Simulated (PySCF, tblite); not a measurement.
# C₂H₁₁NSeSi₄: geometry, infrared bands and NMR shifts

What infrared bands and NMR shifts should C₂H₁₁NSeSi₄ (`N#C[Si@]([SiH3])(C[SiH3])[Se][SiH3]`) show?

Programs: tblite 0.8.0 and PySCF 2.14.0, with density-fitted response routines of our own. Each step states its level of theory. These are calculated values for one molecule in the gas phase, unless marked as measured. Atoms are numbered from 0 throughout.

### 1 The molecule as given

19 atoms, charge 0, multiplicity 1; geometry from: force field or distance geometry start.

Bonds of the start (Å): N0–C1 1.17, C1–Si2 1.80, Si2–Si3 2.25, Si2–C4 1.88, C4–Si5 1.88, Si2–Se6 2.29, Se6–Si7 2.29, Si3–H8 1.46, Si3–H9 1.48, Si3–H10 1.47, C4–H11 1.11, C4–H12 1.11, Si5–H13 1.48, Si5–H14 1.46, Si5–H15 1.47, Si7–H16 1.47, Si7–H17 1.48, Si7–H18 1.47.

### 2 Relaxing the molecule with GFN2-xTB

Job settings and geometry (Å):

```
{"job": {"kind": "relax", "xc": "GFN2-xTB", "basis": "xTB"}, "charge": 0, "multiplicity": 1}
N      1.678000     0.832900     3.044700
C      1.016200     0.758900     2.081100
Si     0.013700     0.622600     0.595000
Si    -1.807000     1.911300     0.866100
C     -0.514900    -1.162400     0.367300
Si    -1.408900    -1.399800    -1.269700
Se     1.187700     1.425400    -1.203500
Si     2.784900    -0.199000    -1.008900
H     -1.381300     3.280300     1.160900
H     -2.599800     1.382300     2.004800
H     -2.621000     1.881100    -0.352400
H      0.378700    -1.815800     0.384900
H     -1.194900    -1.450400     1.199800
H     -0.506800    -1.043200    -2.382000
H     -1.800600    -2.800700    -1.397200
H     -2.610100    -0.555200    -1.294600
H      3.882700     0.094000    -1.936400
H      2.195200    -1.512900    -1.363500
H      3.298200    -0.240100     0.367400
```

Launch:

```console
> OMP_NUM_THREADS=1 python probes_run.py task.json out
```

One launch serves the whole session: the jobs run in the order shown.

Standard output:

```text
step      E/eV     max force
  0    -622.56010    4.600
  1    -622.23796   13.111
  2    -622.71445    0.821
  3    -622.73834    0.461
  4    -622.78954    0.384
  5    -622.80457    0.351
  6    -622.82516    0.255
  7    -622.83586    0.254
  8    -622.84543    0.232
  9    -622.85364    0.229
 10    -622.86387    0.208
 11    -622.87235    0.189
 12    -622.87843    0.183
 13    -622.88323    0.167
 14    -622.88834    0.146
 15    -622.89369    0.153
 16    -622.89864    0.184
 17    -622.90329    0.210
 18    -622.90795    0.210
 19    -622.91197    0.185
 20    -622.91479    0.127
 21    -622.91686    0.136
 22    -622.91888    0.130
 23    -622.92107    0.136
 24    -622.92302    0.122
 25    -622.92430    0.086
 26    -622.92509    0.073
 27    -622.92582    0.079
 28    -622.92668    0.084
 29    -622.92754    0.080
 30    -622.92824    0.057
 31    -622.92875    0.052
 32    -622.92918    0.047
 33    -622.92964    0.055
 34    -622.93013    0.054
 35    -622.93060    0.054
 36    -622.93104    0.051
 37    -622.93144    0.058
 38    -622.93180    0.051
 39    -622.93212    0.041
 40    -622.93243    0.056
 41    -622.93280    0.060
 42    -622.93332    0.076
 43    -622.93396    0.077
 44    -622.93463    0.059
 45    -622.93527    0.087
 46    -622.93596    0.090
 47    -622.93672    0.088
 48    -622.93744    0.066
 49    -622.93796    0.053
 50    -622.93834    0.066
 51    -622.93869    0.058
 52    -622.93902    0.041
 53    -622.93929    0.031
 54    -622.93948    0.033
 55    -622.93965    0.038
 56    -622.93984    0.043
 57    -622.94004    0.042
 58    -622.94019    0.031
 59    -622.94027    0.022
 60    -622.94032    0.016
 61    -622.94037    0.018
 62    -622.94043    0.025
 63    -622.94050    0.032
 64    -622.94056    0.027
 65    -622.94061    0.014
 66    -622.94065    0.015
 67    -622.94068    0.016
 68    -622.94072    0.018
 69    -622.94077    0.016
 70    -622.94084    0.018
 71    -622.94093    0.018
 72    -622.94101    0.019
 73    -622.94107    0.018
 74    -622.94111    0.015
 75    -622.94116    0.016
 76    -622.94123    0.023
 77    -622.94130    0.022
 78    -622.94135    0.014
 79    -622.94136    0.006
```

Relaxation path: (not every step is listed) (the energy doesn't fall at every step)

| step | energy from step 0 (eV) | largest force (eV/Å) |
| --- | --- | --- |
| 0 | 0.0000 | 4.6002 |
| 1 | 0.3221 | 13.1110 |
| 2 | -0.1544 | 0.8211 |
| 3 | -0.1782 | 0.4614 |
| 4 | -0.2294 | 0.3844 |
| 5 | -0.2445 | 0.3512 |
| 6 | -0.2651 | 0.2549 |
| 7 | -0.2758 | 0.2536 |
| 8 | -0.2853 | 0.2322 |
| 14 | -0.3282 | 0.1460 |
| 20 | -0.3547 | 0.1270 |
| 26 | -0.3650 | 0.0729 |
| 32 | -0.3691 | 0.0471 |
| 38 | -0.3717 | 0.0507 |
| 44 | -0.3745 | 0.0592 |
| 50 | -0.3782 | 0.0658 |
| 56 | -0.3797 | 0.0435 |
| 62 | -0.3803 | 0.0245 |
| 68 | -0.3806 | 0.0175 |
| 74 | -0.3810 | 0.0150 |
| 75 | -0.3811 | 0.0164 |
| 76 | -0.3811 | 0.0229 |
| 77 | -0.3812 | 0.0222 |
| 78 | -0.3813 | 0.0141 |
| 79 | -0.3813 | 0.0057 |

Distances of close pairs at the start and the end, largest changes first:

| bond | before (Å) | after (Å) | change (Å) |
| --- | --- | --- | --- |
| Si2–Si3 | 2.247 | 2.334 | +0.087 |
| C1–Si2 | 1.798 | 1.880 | +0.083 |
| Si2–Se6 | 2.293 | 2.344 | +0.051 |
| Si2–C4 | 1.875 | 1.913 | +0.037 |
| C4–Si5 | 1.880 | 1.907 | +0.027 |
| N0–C1 | 1.171 | 1.146 | -0.025 |
| C4–H12 | 1.113 | 1.090 | -0.023 |
| Si7–H17 | 1.483 | 1.461 | -0.022 |

The next job starts from the end point, and lists it.

### 3 Vibrational analysis with GFN2-xTB

Job settings and geometry (Å):

```
{"job": {"kind": "ir", "xc": "GFN2-xTB", "basis": "xTB"}, "charge": 0, "multiplicity": 1}
N      1.682638     0.577487     3.057064
C      0.992098     0.601337     2.142316
Si    -0.131043     0.643205     0.634789
Si    -1.877132     2.171380     0.882769
C     -0.557657    -1.201180     0.361881
Si    -1.452499    -1.596704    -1.275301
Se     1.290557     1.367460    -1.082222
Si     2.950445    -0.185925    -1.065472
H     -1.395458     3.505261     1.235138
H     -2.749187     1.694414     1.958499
H     -2.668528     2.255714    -0.344433
H      0.358863    -1.791974     0.411953
H     -1.179002    -1.530946     1.194838
H     -0.605272    -1.221151    -2.405556
H     -1.720499    -3.035506    -1.316258
H     -2.707516    -0.841835    -1.298680
H      3.950043     0.370306    -1.962057
H      2.395990    -1.439284    -1.572882
H      3.413357    -0.332810     0.307670
```

Standard output:

```text
mode    cm-1     km/mol
  1     -15.7      0.01
  2      28.8      3.17
  3      42.2      0.32
  4      58.9      2.40
  5      66.3      6.09
  6      71.7      1.16
  7      82.4      2.27
  8      87.3      4.52
  9      92.8      0.59
 10     105.5      3.55
 11     148.6      7.58
 12     203.1      2.44
 13     263.7     34.52
 14     305.2     17.99
 15     327.3     22.71
 16     364.9     32.28
 17     424.5     44.74
 18     439.5     16.02
 19     457.0      7.73
 20     491.9      8.10
 21     520.1     27.19
 22     522.4     29.21
 23     537.6     22.09
 24     617.5     15.33
 25     672.4     70.25
 26     692.8    201.52
 27     747.6    695.99
 28     752.9    607.72
 29     759.1     34.32
 30     775.0    124.89
 31     779.2     89.92
 32     781.0    142.93
 33     787.7    170.64
 34     791.7    513.50
 35     792.4    292.82
 36     802.0     78.94
 37    1006.2      1.42
 38    1118.5     64.15
 39    1439.3      1.41
 40    2248.9    154.53
 41    2253.0    241.68
 42    2262.5    386.56
 43    2267.1    225.50
 44    2271.0    221.21
 45    2279.6    262.68
 46    2283.7    227.17
 47    2317.8    139.82
 48    2327.8    104.18
 49    2347.4    226.46
 50    2959.5     27.64
 51    2976.4     16.40
```

Which atoms move in the most intense modes:

| cm⁻¹ | km/mol | atoms |
| --- | --- | --- |
| 748 | 696.0 | H16 41 %, H18 38 % |
| 753 | 607.7 | H10 20 %, H8 16 %, H16 16 %, H9 16 % |
| 792 | 513.5 | H13 17 %, H14 16 %, Si5 14 %, C4 10 % |
| 792 | 292.8 | H13 24 %, H14 22 %, H8 16 %, H9 14 % |
| 2253 | 241.7 | H15 80 % |
| 2262 | 386.6 | H14 82 %, H10 11 % |
| 2280 | 262.7 | H8 87 % |
| 2284 | 227.2 | H13 86 % |

### 4 Nuclear shieldings: PBE0/pcSseg-1

The job, as its differences from that of step 3:

```diff
@@ -1,2 +1,2 @@
-{"job": {"kind": "ir", "xc": "GFN2-xTB", "basis": "xTB"}, "charge": 0, "multiplicity": 1}
+{"job": {"kind": "nmr", "xc": "PBE0", "basis": "pcSseg-1"}, "charge": 0, "multiplicity": 1}
 N      1.682638     0.577487     3.057064
```

With the program's defaults for keys left out, this is: GIAO PBE0/pcSseg-1 NMR shielding, non-relativistic, gas phase.

Standard output:

```text
coarse grid: 75656 points
cycle   1  E = -3695.8271388506  dE = -6.991e-01  |g| = 7.950e-01  |ddm| = 4.184e+00
cycle   2  E = -3695.7189675457  dE =  1.082e-01  |g| = 9.000e-01  |ddm| = 1.047e+00
cycle   3  E = -3695.8490424922  dE = -1.301e-01  |g| = 4.767e-01  |ddm| = 8.621e-01
cycle   4  E = -3695.8963938804  dE = -4.735e-02  |g| = 7.868e-02  |ddm| = 2.880e-01
cycle   5  E = -3695.8976978622  dE = -1.304e-03  |g| = 2.497e-02  |ddm| = 8.224e-02
cycle   6  E = -3695.8978518536  dE = -1.540e-04  |g| = 4.088e-03  |ddm| = 2.854e-02
cycle   7  E = -3695.8978564155  dE = -4.562e-06  |g| = 1.731e-03  |ddm| = 7.596e-03
final grid: 153280 points
cycle   8  E = -3695.8978485351  dE =  3.153e-07  |g| = 2.152e-03  |ddm| = 6.114e-03
cycle   9  E = -3695.8978476568  dE =  8.783e-07  |g| = 2.853e-03  |ddm| = 6.447e-03
cycle  10  E = -3695.8978496226  dE = -1.966e-06  |g| = 1.851e-04  |ddm| = 3.809e-03
cycle  11  E = -3695.8978496319  dE = -9.351e-09  |g| = 3.487e-05  |ddm| = 2.056e-04
cycle  12  E = -3695.8978496322  dE = -2.756e-10  |g| = 1.238e-05  |ddm| = 3.462e-05
converged SCF energy = -3695.8978496322

GIAO shielding tensors (ppm)
atom      isotropic    diamagn.    paramagn.     s11        s22        s33       span
  0 N      -94.263     338.920    -433.183   -289.888   -262.862    269.961    559.848
  1 C       61.501     265.183    -203.682    -57.835    -48.897    291.235    349.070
  2 Si     366.952     880.802    -513.850    311.405    392.243    397.209     85.804
  3 Si     457.236     879.540    -422.305    444.891    455.040    471.775     26.884
  4 C      187.342     260.868     -73.525    179.909    185.032    197.086     17.177
  5 Si     427.194     880.577    -453.383    406.589    413.683    461.310     54.721
  6 Se    2279.115    3004.956    -725.841   2128.806   2171.378   2537.162    408.356
  7 Si     414.242     880.651    -466.409    382.992    405.122    454.610     71.619
  8 H       27.946      27.903       0.043     24.101     26.040     33.695      9.594
  9 H       27.992      28.159      -0.167     24.257     25.732     33.989      9.732
 10 H       27.995      28.762      -0.766     24.176     26.702     33.108      8.931
 11 H       30.937      34.742      -3.805     26.178     29.891     36.741     10.563
 12 H       31.349      32.619      -1.269     25.815     28.787     39.447     13.632
 13 H       27.458      30.173      -2.715     22.653     28.809     30.912      8.259
 14 H       27.670      28.917      -1.246     23.959     24.805     34.247     10.287
 15 H       27.919      29.871      -1.952     23.662     26.987     33.107      9.445
 16 H       27.070      28.871      -1.801     22.449     24.390     34.370     11.921
 17 H       27.006      30.466      -3.460     21.968     26.070     32.978     11.010
 18 H       26.668      30.085      -3.416     22.193     25.325     32.487     10.294
```

It took 67 s on 1 thread of Arm Neoverse V2, shared host; peak memory 1.2 GiB.

The references, computed at this level on geometries of the same kind, shield at (ppm): ¹H TMS 31.72, ¹³C TMS 186.9, ²⁹Si TMS 349.2, ¹⁵N NH3 267.7, ⁷⁷Se Me2Se 1758. Their shielding less the atom's gives the shift. The references are single molecules in the gas phase, so shifts against H2O, NH3, PH3, H3PO4 or CFCl3 are not on the usual liquid scales and can be off by tens of ppm. Atoms listed in one row are averaged.

| atoms | environment | σ (ppm) | δ (ppm) |
| --- | --- | --- | --- |
| C1 | nitrile carbon | 61.5 | 125.4 |
| C4 | sp3 CH2 bonded to 2 Si | 187.3 | -0.4 |
| H16, H17, H18 | hydrogen on a silicon bonded to Se | 26.91 | 4.80 |
| H13, H14, H15 | hydrogen on a silicon bonded to C | 27.68 | 4.03 |
| H8, H9, H10 | hydrogen on a silicon bonded to Si | 27.98 | 3.74 |
| H11 | hydrogen on an sp3 CH2 bonded to 2 Si | 30.94 | 0.78 |
| H12 | hydrogen on an sp3 CH2 bonded to 2 Si | 31.35 | 0.37 |
| N0 | nitrile nitrogen | -94.3 | 362.0 |
| Si2 | silicon bonded to 2 C, Se, Si | 367.0 | -17.8 |
| Si7 | silicon bonded to Se, 3 H | 414.2 | -65.1 |
| Si5 | silicon bonded to C, 3 H | 427.2 | -78.0 |
| Si3 | silicon bonded to Si, 3 H | 457.2 | -108.1 |
| Se6 | selenium bonded to 2 Si | 2279 | -521 |

Charges from the same density, by scheme (e):

| atoms | Mulliken | IAO | Hirshfeld | ESP fit |
| --- | --- | --- | --- | --- |
| N0 | -0.21 | -0.20 | -0.20 | -0.39 |
| C1 | -0.19 | -0.15 | -0.04 | 0.20 |
| Si2 | 0.60 | 0.62 | 0.29 | 0.15 |
| Si3 | 0.32 | 0.32 | 0.24 | 0.35 |
| C4 | -0.84 | -0.80 | -0.24 | -0.44 |
| Si5 | 0.50 | 0.60 | 0.31 | 0.40 |
| Se6 | -0.57 | -0.33 | -0.13 | -0.27 |
| Si7 | 0.50 | 0.50 | 0.29 | 0.26 |

Mayer bond orders: N0–C1 2.91, C1–Si2 0.78, Si2–Si3 0.90, Si2–C4 0.92, C4–Si5 0.90, Si2–Se6 0.98, Se6–Si7 0.90.

### 5 Summary of results

```
                                                              quantity                             value
                             strongest single infrared mode (GFN2-xTB)              748 cm⁻¹, 696 km/mol
                                          zero-point energy (GFN2-xTB)                     68.3 kcal/mol
                                ¹³C shifts against TMS (PBE0/pcSseg-1)                   125.4, -0.4 ppm
¹H shifts against TMS (PBE0/pcSseg-1, means over atoms taken as alike)  4.80, 4.03, 3.74, 0.78, 0.37 ppm
                                ¹⁵N shifts against NH3 (PBE0/pcSseg-1)                         362.0 ppm
                               ²⁹Si shifts against TMS (PBE0/pcSseg-1)   -17.8, -65.1, -78.0, -108.1 ppm
                             ⁷⁷Se shifts against Me2Se (PBE0/pcSseg-1)                          -521 ppm
```

**Reading.** The optimisation took 79 steps and gained 0.381 eV; among the close pairs (by a distance rule), Si2–Si3 changed most, from 2.247 to 2.334 Å. The lowest mode is slightly imaginary (16i cm⁻¹), a soft motion within the noise of the Hessian, so the minimum is not strictly shown. The strongest single mode, at 748 cm⁻¹, moves mainly H16 and H18. GFN2-xTB is a fitted tight-binding method: band positions and strengths are rough. Its intensities can rank the bands wrongly. The most deshielded carbon is C1 (nitrile carbon), at 125.4 ppm: C≡N carbons fall here, among the sp2 signals but without a proton. At PBE0/pcSseg-1: Shielding is most anisotropic at N0 (span 560 ppm, paramagnetic term -433 ppm). Spin-orbit coupling is left out, which matters for shieldings and couplings at and beside the heavy atoms.
